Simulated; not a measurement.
CH3ClFGeN, SMILES C=[N][GeH]([F])[Cl], harmonic frequencies at the relaxed geometry

Program: the Python package of the program (0.2.0).

`ch3clfgen.xyz`
```text
8

C     0.62270    0.85690    1.19030
N    -0.52600    0.61300    0.57620
Ge   -0.58030   -0.52290   -0.89790
F    -2.11960   -0.67050   -1.47820
Cl    0.19830   -2.47900   -0.31500
H     0.56030    1.58750    2.02970
H     1.54740    0.48560    0.85220
H     0.38940    0.07240   -2.01310
```

Script `run_freq.py`:
```python
'''Harmonic frequencies of CH3ClFGeN at its relaxed geometry.'''

from dataclasses import dataclass

import dft as az
from ase import Atoms
from ase.thermochemistry import IdealGasThermo
import numpy as np


@dataclass(frozen=True)
class Settings:
    basis_set: str = 'def2-SVP'
    functional: str = 'b3lyp'


opts = Settings()


def main() -> None:
    ch3clfgen = az.Crystal.molecule_from_extxyz('ch3clfgen.xyz')

    calculation = ch3clfgen.calculation()
    calculation = calculation.basis(gaussian=opts.basis_set).functional(opts.functional)
    symbols = [site.symbol for site in ch3clfgen.cartesian_sites]
    start = np.array([site.position_ang for site in ch3clfgen.cartesian_sites], dtype=float)
    report = calculation.relax(force_tolerance=0.003).run().report
    end = np.array(report['positions_ang'])

    print('final positions (A) and the move of each atom')
    for symbol, xyz, old in zip(symbols, end, start):
        print(f'{symbol:2s} {xyz[0]:10.5f} {xyz[1]:10.5f} {xyz[2]:10.5f}   {np.linalg.norm(xyz - old):7.4f}')

    # frequencies need a stationary point, so they are taken at the relaxed geometry
    minimum = az.Crystal.molecule()
    for symbol, xyz in zip(symbols, end):
        minimum = minimum.atom(symbol, xyz.tolist())
    vibrating = (
        minimum.calculation()
        .basis(gaussian=opts.basis_set)
        .functional(opts.functional)
        .phonons(temperatures=(100, 500, 100))
    )
    vib = vibrating.run().report['vibrations']
    sums = vib['harmonic_sums']
    modes = [m['omega_inv_cm'] for m in sums['modes_at_gamma'] if m['rigid_motion'] == 'no']
    print('frequencies (1/cm):', ' '.join(f'{w:.0f}' for w in modes))
    print('imaginary modes:', sum(w < 0 for w in modes), ' zero-point energy:', round(sums['zero_point_energy_ev'], 4), 'eV')
    # rigid rotor and ideal gas, symmetry number taken as one
    gas = IdealGasThermo(vib_energies=[w / 8065.544 for w in modes if w > 0], geometry='linear' if len(modes) == 3 * len(symbols) - 5 else 'nonlinear',
                         atoms=Atoms(symbols, positions=end), symmetrynumber=1, spin=0.0)
    print(f'H(298 K) - E = {gas.get_enthalpy(298.15, verbose=False):.4f} eV')
    print(f'S(298 K, 1 bar) = {96485.33 * gas.get_entropy(298.15, 1e5, verbose=False):.1f} J/(mol K) with symmetry number 1')


if __name__ == '__main__':
    main()
```

```console
$ python run_freq.py
final positions (A) and the move of each atom
C     0.51509    0.82067    1.23755    0.1230
N    -0.13887    0.97371    0.16274    0.6715
Ge   -0.39937   -0.40232   -1.03847    0.2589
F    -2.10014   -0.75637   -0.99775    0.4885
Cl    0.61929   -2.22738   -0.43421    0.5047
H     0.63511    1.67716    1.92644    0.1559
H     0.99375   -0.12654    1.55907    1.0867
H    -0.03265   -0.01595   -2.47117    0.6291
frequencies (1/cm): 95 136 195 231 341 409 574 596 714 722 750 1123 1206 1493 1742 2202 2988 3081
imaginary modes: 0  zero-point energy: 1.1529 eV
H(298 K) - E = 1.3606 eV
S(298 K, 1 bar) = 348.4 J/(mol K) with symmetry number 1
```

What to keep in mind:
- The frequencies are harmonic and unscaled, in a modest basis. The result belongs to the one conformer reached from this start, and soft torsions count as harmonic oscillators.
- b3lyp holds the VWN-RPA fit, as in Gaussian; the form of ORCA and Turbomole is b3lyp5.
- The entropy takes a symmetry number of 1; a symmetric molecule's is lower by R ln(sigma).
- Hardware and time: 5.5 min on 1 thread of Arm Neoverse V2, on a shared host, peak memory 0.38 GiB.

(Lines on the test bed's own set-up are left out of the output.)
